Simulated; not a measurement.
# Na started in the widest void in zincblende GaN, 65 atoms, charge +1, part 2 of 2

PAW.

### Step 4. Elastic band between the two sites

File in.yaml:

```yaml
crystal:
  lattice:
    - [8.996242, 0.000000, 0.000000]
    - [0.000000, 8.996242, 0.000000]
    - [0.000000, 0.000000, 8.996242]
  atoms:
    - { symbol: Ga, position: [0.000036, 0.000349, 0.000027] }
    - { symbol: Ga, position: [0.996430, 0.996709, 0.499290] }
    - { symbol: Ga, position: [0.996362, 0.499497, 0.996340] }
    - { symbol: Ga, position: [0.999698, 0.500486, 0.500270] }
    - { symbol: Ga, position: [0.499202, 0.996750, 0.996458] }
    - { symbol: Ga, position: [0.500182, 0.000079, 0.500295] }
    - { symbol: Ga, position: [0.500210, 0.500544, 0.999747] }
    - { symbol: Ga, position: [0.515667, 0.516113, 0.515835] }
    - { symbol: Ga, position: [0.249546, 0.249833, 0.999668] }
    - { symbol: Ga, position: [0.234234, 0.234566, 0.515396] }
    - { symbol: Ga, position: [0.250412, 0.753692, 0.996451] }
    - { symbol: Ga, position: [0.249534, 0.750370, 0.500240] }
    - { symbol: Ga, position: [0.753317, 0.250698, 0.996490] }
    - { symbol: Ga, position: [0.750026, 0.249814, 0.500243] }
    - { symbol: Ga, position: [0.749774, 0.750067, 0.000101] }
    - { symbol: Ga, position: [0.753371, 0.753636, 0.499305] }
    - { symbol: Ga, position: [0.249584, 0.000020, 0.249561] }
    - { symbol: Ga, position: [0.250430, 0.996843, 0.753253] }
    - { symbol: Ga, position: [0.234108, 0.515939, 0.234002] }
    - { symbol: Ga, position: [0.249544, 0.500489, 0.750032] }
    - { symbol: Ga, position: [0.753323, 0.996744, 0.250493] }
    - { symbol: Ga, position: [0.749752, 0.000337, 0.749819] }
    - { symbol: Ga, position: [0.750096, 0.500492, 0.249581] }
    - { symbol: Ga, position: [0.753324, 0.499508, 0.753399] }
    - { symbol: Ga, position: [0.999734, 0.249827, 0.249585] }
    - { symbol: Ga, position: [0.996501, 0.250710, 0.753225] }
    - { symbol: Ga, position: [0.996476, 0.753621, 0.250485] }
    - { symbol: Ga, position: [0.000024, 0.750043, 0.749772] }
    - { symbol: Ga, position: [0.515647, 0.234500, 0.234245] }
    - { symbol: Ga, position: [0.500236, 0.249863, 0.750058] }
    - { symbol: Ga, position: [0.500297, 0.750419, 0.249639] }
    - { symbol: Ga, position: [0.499257, 0.753713, 0.753448] }
    - { symbol: N, position: [0.124784, 0.125065, 0.124784] }
    - { symbol: N, position: [0.116123, 0.116420, 0.633370] }
    - { symbol: N, position: [0.115902, 0.633883, 0.115903] }
    - { symbol: N, position: [0.124771, 0.625225, 0.624959] }
    - { symbol: N, position: [0.633512, 0.116299, 0.116072] }
    - { symbol: N, position: [0.624931, 0.125087, 0.624981] }
    - { symbol: N, position: [0.624965, 0.625248, 0.124828] }
    - { symbol: N, position: [0.633860, 0.634187, 0.633954] }
    - { symbol: N, position: [0.374885, 0.375099, 0.125038] }
    - { symbol: N, position: [0.374789, 0.375080, 0.624706] }
    - { symbol: N, position: [0.374877, 0.875167, 0.124620] }
    - { symbol: N, position: [0.374849, 0.875172, 0.625150] }
    - { symbol: N, position: [0.874874, 0.375142, 0.124602] }
    - { symbol: N, position: [0.874826, 0.375141, 0.625131] }
    - { symbol: N, position: [0.874864, 0.875170, 0.123708] }
    - { symbol: N, position: [0.874870, 0.875182, 0.626121] }
    - { symbol: N, position: [0.374847, 0.125343, 0.374896] }
    - { symbol: N, position: [0.374871, 0.124899, 0.874846] }
    - { symbol: N, position: [0.374828, 0.625009, 0.374857] }
    - { symbol: N, position: [0.374829, 0.625429, 0.874870] }
    - { symbol: N, position: [0.874866, 0.124880, 0.374900] }
    - { symbol: N, position: [0.874877, 0.123980, 0.874837] }
    - { symbol: N, position: [0.874871, 0.625408, 0.374891] }
    - { symbol: N, position: [0.874829, 0.626376, 0.874868] }
    - { symbol: N, position: [0.125034, 0.375118, 0.374893] }
    - { symbol: N, position: [0.124580, 0.375143, 0.874825] }
    - { symbol: N, position: [0.124597, 0.875180, 0.374879] }
    - { symbol: N, position: [0.123666, 0.875201, 0.874803] }
    - { symbol: N, position: [0.624695, 0.375132, 0.374890] }
    - { symbol: N, position: [0.625107, 0.375141, 0.874894] }
    - { symbol: N, position: [0.625133, 0.875200, 0.374941] }
    - { symbol: N, position: [0.626080, 0.875194, 0.874942] }
    - { symbol: Na, position: [0.375013, 0.375494, 0.374839] }
  symmetry: { detect: false }
kpoints:
  mp_grid: { grid: [1, 1, 1], shift: [0.25, 0.25, 0.25] }
hamiltonian:
  xc: pbesol
total_charge: 1
scf:
  occupations: { method: fermi_dirac, width: 0.01 }
neb:
  images: 5
  f_tol: 0.06
  max_iterations: 90
  relax_end_points: true
  final_atoms:
    - { symbol: Ga, position: [0.000036, 0.000349, 0.000027] }
    - { symbol: Ga, position: [0.996430, 0.996709, 0.499290] }
    - { symbol: Ga, position: [0.996362, 0.499497, 0.996340] }
    - { symbol: Ga, position: [0.999698, 0.500486, 0.500270] }
    - { symbol: Ga, position: [0.499202, 0.996750, 0.996458] }
    - { symbol: Ga, position: [0.500182, 0.000079, 0.500295] }
    - { symbol: Ga, position: [0.500210, 0.500544, 0.999747] }
    - { symbol: Ga, position: [0.515667, 0.516113, 0.515835] }
    - { symbol: Ga, position: [0.249546, 0.249833, 0.999668] }
    - { symbol: Ga, position: [0.234234, 0.234566, 0.515396] }
    - { symbol: Ga, position: [0.250412, 0.753692, 0.996451] }
    - { symbol: Ga, position: [0.249534, 0.750370, 0.500240] }
    - { symbol: Ga, position: [0.753317, 0.250698, 0.996490] }
    - { symbol: Ga, position: [0.750026, 0.249814, 0.500243] }
    - { symbol: Ga, position: [0.749774, 0.750067, 0.000101] }
    - { symbol: Ga, position: [0.753371, 0.753636, 0.499305] }
    - { symbol: Ga, position: [0.249584, 0.000020, 0.249561] }
    - { symbol: Ga, position: [0.250430, 0.996843, 0.753253] }
    - { symbol: Ga, position: [0.234108, 0.515939, 0.234002] }
    - { symbol: Ga, position: [0.249544, 0.500489, 0.750032] }
    - { symbol: Ga, position: [0.753323, 0.996744, 0.250493] }
    - { symbol: Ga, position: [0.749752, 0.000337, 0.749819] }
    - { symbol: Ga, position: [0.750096, 0.500492, 0.249581] }
    - { symbol: Ga, position: [0.753324, 0.499508, 0.753399] }
    - { symbol: Ga, position: [0.999734, 0.249827, 0.249585] }
    - { symbol: Ga, position: [0.996501, 0.250710, 0.753225] }
    - { symbol: Ga, position: [0.996476, 0.753621, 0.250485] }
    - { symbol: Ga, position: [0.000024, 0.750043, 0.749772] }
    - { symbol: Ga, position: [0.515647, 0.234500, 0.234245] }
    - { symbol: Ga, position: [0.500236, 0.249863, 0.750058] }
    - { symbol: Ga, position: [0.500297, 0.750419, 0.249639] }
    - { symbol: Ga, position: [0.499257, 0.753713, 0.753448] }
    - { symbol: N, position: [0.124784, 0.125065, 0.124784] }
    - { symbol: N, position: [0.116123, 0.116420, 0.633370] }
    - { symbol: N, position: [0.115902, 0.633883, 0.115903] }
    - { symbol: N, position: [0.124771, 0.625225, 0.624959] }
    - { symbol: N, position: [0.633512, 0.116299, 0.116072] }
    - { symbol: N, position: [0.624931, 0.125087, 0.624981] }
    - { symbol: N, position: [0.624965, 0.625248, 0.124828] }
    - { symbol: N, position: [0.633860, 0.634187, 0.633954] }
    - { symbol: N, position: [0.374885, 0.375099, 0.125038] }
    - { symbol: N, position: [0.374789, 0.375080, 0.624706] }
    - { symbol: N, position: [0.374877, 0.875167, 0.124620] }
    - { symbol: N, position: [0.374849, 0.875172, 0.625150] }
    - { symbol: N, position: [0.874874, 0.375142, 0.124602] }
    - { symbol: N, position: [0.874826, 0.375141, 0.625131] }
    - { symbol: N, position: [0.874864, 0.875170, 0.123708] }
    - { symbol: N, position: [0.874870, 0.875182, 0.626121] }
    - { symbol: N, position: [0.374847, 0.125343, 0.374896] }
    - { symbol: N, position: [0.374871, 0.124899, 0.874846] }
    - { symbol: N, position: [0.374828, 0.625009, 0.374857] }
    - { symbol: N, position: [0.374829, 0.625429, 0.874870] }
    - { symbol: N, position: [0.874866, 0.124880, 0.374900] }
    - { symbol: N, position: [0.874877, 0.123980, 0.874837] }
    - { symbol: N, position: [0.874871, 0.625408, 0.374891] }
    - { symbol: N, position: [0.874829, 0.626376, 0.874868] }
    - { symbol: N, position: [0.125034, 0.375118, 0.374893] }
    - { symbol: N, position: [0.124580, 0.375143, 0.874825] }
    - { symbol: N, position: [0.124597, 0.875180, 0.374879] }
    - { symbol: N, position: [0.123666, 0.875201, 0.874803] }
    - { symbol: N, position: [0.624695, 0.375132, 0.374890] }
    - { symbol: N, position: [0.625107, 0.375141, 0.874894] }
    - { symbol: N, position: [0.625133, 0.875200, 0.374941] }
    - { symbol: N, position: [0.626080, 0.875194, 0.874942] }
    - { symbol: Na, position: [0.500013, 0.500494, 0.249839] }
```

The run is started by

```sh
> dft run in.yaml --threads 8 --pin off --max-ram 118750MiB --runs-dir r --events-out ev --progress --plain --backend cuda --devices 0, --max-vram 170GiB
```

From the report of the run (the log itself wasn't saved):

```tsv
item	value
plane waves	14147
k points	1
bands	357
electrons	584
SCF iterations of the last step	6
free energy (eV)	-133412.2809
E at zero smearing (eV)	-133412.2809
Fermi energy (eV)	11.105
largest force (eV/Å)	0.015 on atom 65
```

Run time: 20 s. Hardware: 1 × NVIDIA GB200 with 8 threads of Arm Neoverse-V2, shared host; peak host memory 2.4 GiB.

The converged band, image by image:

```tsv
image	path (Å)	energy (eV)	Na65: x	y	z (Å)
0	0.00	0.000	3.374	3.378	3.373
1	0.37	0.238	3.521	3.524	3.228
2	0.74	0.787	3.710	3.713	3.039
3	1.11	1.088	3.914	3.917	2.835
4	1.52	0.676	4.140	4.143	2.608
5	1.92	-0.100	4.350	4.353	2.397
6	2.33	-0.396	4.498	4.500	2.250
```

At the highest image the nearest atoms to Na65 are N51 at 2.00 Å, N61 at 2.00 Å, N41 at 2.00 Å, Ga19 at 2.18 Å, Ga29 at 2.18 Å.

The barrier read from these images is 1.09 eV, at the single k point (¼, ¼, ¼) in a cell of 65 atoms.

### Step 5. Single point with HSE06

File in.yaml:

```yaml
crystal:
  lattice:
    - [8.996242, 0.000000, 0.000000]
    - [0.000000, 8.996242, 0.000000]
    - [0.000000, 0.000000, 8.996242]
  atoms:
    - { symbol: Ga, position: [0.998690, 0.999001, 0.998566] }
    - { symbol: Ga, position: [0.001389, 0.001699, 0.500242] }
    - { symbol: Ga, position: [0.995840, 0.499276, 0.994832] }
    - { symbol: Ga, position: [0.998824, 0.501506, 0.502255] }
    - { symbol: Ga, position: [0.498965, 0.996154, 0.994835] }
    - { symbol: Ga, position: [0.501195, 0.999133, 0.502256] }
    - { symbol: Ga, position: [0.497346, 0.497659, 0.997212] }
    - { symbol: Ga, position: [0.511562, 0.511890, 0.532560] }
    - { symbol: Ga, position: [0.245579, 0.245889, 0.994806] }
    - { symbol: Ga, position: [0.251006, 0.251316, 0.498672] }
    - { symbol: Ga, position: [0.250098, 0.754375, 0.995712] }
    - { symbol: Ga, position: [0.245569, 0.755324, 0.504119] }
    - { symbol: Ga, position: [0.754063, 0.250408, 0.995712] }
    - { symbol: Ga, position: [0.755012, 0.245881, 0.504118] }
    - { symbol: Ga, position: [0.746740, 0.747051, 0.003088] }
    - { symbol: Ga, position: [0.754229, 0.754540, 0.499564] }
    - { symbol: Ga, position: [0.247506, 0.999167, 0.248496] }
    - { symbol: Ga, position: [0.249407, 0.001677, 0.748368] }
    - { symbol: Ga, position: [0.217644, 0.511678, 0.238541] }
    - { symbol: Ga, position: [0.247527, 0.501536, 0.750908] }
    - { symbol: Ga, position: [0.754888, 0.996138, 0.250609] }
    - { symbol: Ga, position: [0.751162, 0.999067, 0.751048] }
    - { symbol: Ga, position: [0.752789, 0.497755, 0.252324] }
    - { symbol: Ga, position: [0.754969, 0.499330, 0.754097] }
    - { symbol: Ga, position: [0.998854, 0.247815, 0.248496] }
    - { symbol: Ga, position: [0.001365, 0.249718, 0.748367] }
    - { symbol: Ga, position: [0.995828, 0.755198, 0.250609] }
    - { symbol: Ga, position: [0.998756, 0.751474, 0.751048] }
    - { symbol: Ga, position: [0.511386, 0.217961, 0.238559] }
    - { symbol: Ga, position: [0.501225, 0.247840, 0.750907] }
    - { symbol: Ga, position: [0.497445, 0.753101, 0.252326] }
    - { symbol: Ga, position: [0.499020, 0.755283, 0.754098] }
    - { symbol: N, position: [0.122981, 0.123292, 0.123703] }
    - { symbol: N, position: [0.127471, 0.127782, 0.622212] }
    - { symbol: N, position: [0.113665, 0.635657, 0.114132] }
    - { symbol: N, position: [0.122998, 0.626194, 0.626708] }
    - { symbol: N, position: [0.635346, 0.113976, 0.114133] }
    - { symbol: N, position: [0.625882, 0.123310, 0.626708] }
    - { symbol: N, position: [0.620318, 0.620629, 0.129365] }
    - { symbol: N, position: [0.635908, 0.636220, 0.636329] }
    - { symbol: N, position: [0.368289, 0.368603, 0.113851] }
    - { symbol: N, position: [0.376269, 0.376581, 0.626145] }
    - { symbol: N, position: [0.374481, 0.876189, 0.123782] }
    - { symbol: N, position: [0.374980, 0.876826, 0.626520] }
    - { symbol: N, position: [0.875879, 0.374792, 0.123781] }
    - { symbol: N, position: [0.876513, 0.375291, 0.626518] }
    - { symbol: N, position: [0.873572, 0.873882, 0.122895] }
    - { symbol: N, position: [0.877299, 0.877610, 0.625209] }
    - { symbol: N, position: [0.376209, 0.123664, 0.373429] }
    - { symbol: N, position: [0.374970, 0.123607, 0.873125] }
    - { symbol: N, position: [0.368474, 0.636410, 0.381179] }
    - { symbol: N, position: [0.374461, 0.626125, 0.873944] }
    - { symbol: N, position: [0.876558, 0.123556, 0.374679] }
    - { symbol: N, position: [0.877228, 0.124879, 0.872475] }
    - { symbol: N, position: [0.875863, 0.626165, 0.375292] }
    - { symbol: N, position: [0.873639, 0.627150, 0.876177] }
    - { symbol: N, position: [0.123353, 0.376518, 0.373428] }
    - { symbol: N, position: [0.123295, 0.375280, 0.873125] }
    - { symbol: N, position: [0.123246, 0.876869, 0.374678] }
    - { symbol: N, position: [0.124568, 0.877539, 0.872475] }
    - { symbol: N, position: [0.636096, 0.368776, 0.381168] }
    - { symbol: N, position: [0.625813, 0.374772, 0.873945] }
    - { symbol: N, position: [0.625855, 0.876175, 0.375293] }
    - { symbol: N, position: [0.626839, 0.873952, 0.876179] }
    - { symbol: Na, position: [0.435042, 0.435358, 0.315116] }
  symmetry: { detect: false }
kpoints:
  mp_grid: { grid: [1, 1, 1], shift: [0.25, 0.25, 0.25] }
hamiltonian:
  xc: hse06
total_charge: 1
scf:
  occupations: { method: fermi_dirac, width: 0.01 }
output:
  forces: true
  eigenvalues: true
  populations: true
  charged_corrections: { epsilon: 9.7 }
  eigenstates: { kpoints: [[0.25, 0.25, 0.25]], e_range: [-6.0, 6.0], localisation: true }
```

The run is started by

```sh
> dft run in.yaml --threads 8 --pin off --max-ram 118750MiB --runs-dir r --events-out ev --progress --plain --backend cuda --devices 0, --max-vram 170GiB
```

The log of this run was not kept. Its report gave:

```tsv
item	value
plane waves	14147
k points	1
bands	357
electrons	584
SCF iterations	19
outer exchange loops	3
free energy (eV)	-134880.4354
E at zero smearing (eV)	-134880.4354
Fermi energy (eV)	11.049
largest force (eV/Å)	0.157 on atom 40
monopole term (eV)	0.234
```

Run time: 14 s. Hardware: 1 × NVIDIA GB200 with 8 threads of Arm Neoverse-V2, shared host; peak host memory 3.1 GiB.

Top filled level 8.919 eV, lowest empty level 13.177 eV: 4.26 eV apart at the single k point (¼, ¼, ¼).

Frontier states and how far they spread:

```tsv
level (eV)	spin	filling	atoms sharing it	main element	its share	largest atom
-0.46	both	2.00	36.3	N	0.84	–
-0.42	both	2.00	35.1	N	0.84	–
-0.40	both	2.00	37.8	N	0.84	–
-0.02	both	2.00	40.9	N	0.85	–
0.00	both	2.00	41.5	N	0.85	–
4.26	both	0.00	60.3	N	0.56	–
```

### Step 6. What came out

This closing draws on all 2 parts.

| level | time | top filled to lowest empty (eV) |
| --- | --- | --- |
| PBEsol, relaxation | 3.8 s (GPU) | 2.95 |
| HSE06 | 14 s (GPU) | 4.29 |
| HSE06, at the band's top | 14 s (GPU) | 4.26 |

| quantity | value |
| --- | --- |
| relaxation | 5 recorded steps, 3.97 eV gained |
| largest shift | 0.28 Å (Ga10) |
| barrier forwards, backwards | 1.09, 1.48 eV |
| jump | Na by 1.95 Å |
| band iterations | 5 |
| top less start by HSE06 | 1.18 eV |

**In words.** Relaxation gains 3.97 eV, with shifts up to 0.28 Å (Ga10). The PBEsol barrier is 1.09 eV forwards and 1.48 eV back, about 42 times kT at 300 K, without charge corrections. The cell's size and k points aren't converged for it. The top is a first-order saddle. On the same two geometries HSE06 gives 1.18 eV. At the same k points, PBEsol gives a spacing 1.33 eV smaller than the 4.29 eV of HSE06. In a defect cell this spacing can involve defect levels, so it need not be the gap.
